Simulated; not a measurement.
# SrPb: the cost of one run

Method: DFT PBE, scalar-relativistic, plane waves, PAW.

### Step 1. The system as given

Symmetry: P-6m2, No. 187, hexagonal system. Conventional cell: a = 4.315 Å, b = 4.315 Å, c = 4.208 Å, α = 90.00°, β = 90.00°, γ = 120.00°. Sr (site symmetry -6m2) has 6 Pb at 3.26 Å as nearest neighbours. Pb (site symmetry -6m2) has 6 Sr at 3.26 Å as nearest neighbours.

As a file:

```cif
data_structure
_symmetry_space_group_name_H-M 'P 1'
_symmetry_Int_Tables_number 1
_cell_length_a 4.3146
_cell_length_b 4.3146
_cell_length_c 4.2082
_cell_angle_alpha 90.000
_cell_angle_beta 90.000
_cell_angle_gamma 120.000
_cell_volume 67.84
loop_
_atom_site_label
_atom_site_type_symbol
_atom_site_fract_x
_atom_site_fract_y
_atom_site_fract_z
_atom_site_occupancy
Sr1 Sr 0.00000 0.00000 0.00000 1
Pb1 Pb 0.66667 0.33333 0.50000 1
```

This is candidate A: tungsten carbide type (P-6m2, No. 187).

(A quick probe on a coarse mesh, which set the mesh and smearing, is not shown.)

### Step 3. Coarse relaxation (candidate A)

The input, input.yaml:

```yaml
crystal:
  lattice:
    - [4.3145664819, 0.0, 0.0]
    - [-2.157283241, 3.7365241797, 0.0]
    - [0.0, 0.0, 4.2082063556]
  atoms:
    - { symbol: Sr, position: [0.0, 0.0, 0.0] }
    - { symbol: Pb, position: [0.6666666667, 0.3333333333, 0.5] }
basis:
  ecutwfc: 420
kpoints:
  mp_grid: { grid: [6, 6, 4] }
hamiltonian:
  xc: pbe
scf:
  occupations: { method: gaussian, width: 0.1 }
  lower_state_search: "off"
output:
  forces: true
  stress: true
  eigenvalues: true
relax:
  adjacent_minimum: "off"
  f_tol: 0.04
  max_steps: 70
  cell: { stress_tol: 0.4 }
```

The run is started by

```bash
$ dft run input.yaml --threads 1 --pin off --max-ram 2560MiB --backend cpu --events-out ev --progress --plain --runs-dir out
```

**Question.** How long does this run take on 1 thread of AMD EPYC (Zen 3), shared host, and how much memory does it need?

About 34 s, with a peak of 0.38 GiB.
